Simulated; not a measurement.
# CuCl: the cost of one run

Computed with an electronic-structure code (DFT PBE, scalar-relativistic, plane waves, PAW, unless a step's input says otherwise).

1 further run of the same task is left out (set aside as unsound or not needed).

## 1. The starting structure

Symmetry: P6_3mc, No. 186, hexagonal system. The conventional cell has a = 4.686 Å, b = 4.686 Å, c = 7.661 Å, α = 90.00°, β = 90.00°, γ = 120.00°. Around Ag (site symmetry 3m) lie 4 I at 2.87 Å. I (site symmetry 3m) is surrounded by 4 Ag at 2.87 Å.

As a file:

```
CELL_PARAMETERS angstrom
4.68629 0.00000 0.00000
-2.34314 4.05844 0.00000
0.00000 0.00000 7.66113
ATOMIC_POSITIONS crystal
Ag 0.33333 0.66667 0.00245
Ag 0.66667 0.33333 0.50245
I 0.33333 0.66667 0.37745
I 0.66667 0.33333 0.87745
```

It goes back to an entry of the Materials Project, which need not be the stable form.

This cell was relaxed beforehand with the same method: volume 36.43 Å³/atom, gap on the mesh 1.37 eV.

## 2. Swap Ag → Cu, I → Cl

The start of CuCl: fractional positions of relaxed AgI, cell scaled by 0.878, a guess from tabulated radii. Atoms that may carry a moment start with parallel spins.

## 3. Probe: one point at the start (CuCl)

input.yaml

```yaml
crystal:
  lattice:
    - [4.1161041979, 0.0, 0.0]
    - [-2.058052099, 3.5646508, 0.0]
    - [0.0, 0.0, 6.7289991595]
  atoms:
    - { symbol: Cu, position: [0.3333333333, 0.6666666667, 0.0024494382], spin: 1.0 }
    - { symbol: Cu, position: [0.6666666667, 0.3333333333, 0.5024494382], spin: 1.0 }
    - { symbol: Cl, position: [0.3333333333, 0.6666666667, 0.3774505618] }
    - { symbol: Cl, position: [0.6666666667, 0.3333333333, 0.8774505618] }
basis:
  ecutwfc: 420
kpoints:
  mp_grid: { grid: [6, 6, 4] }
hamiltonian:
  xc: pbe
scf:
  occupations: { method: gaussian, width: 0.1 }
  lower_state_search: "off"
output:
  forces: true
  stress: true
  eigenvalues: true
  populations: true
magnetization:
  spin_polarized: true
```

Started as:

```sh
$ dft run input.yaml --threads 1 --pin off --max-ram 2560MiB --backend cpu --events-out ev --progress --plain --runs-dir out
```

What time and memory should one allow on 1 thread of Intel Xeon Platinum 8259CL at 2.50GHz (Skylake/Cascade Lake), shared host?

About 18 s, with a peak of 0.44 GiB.
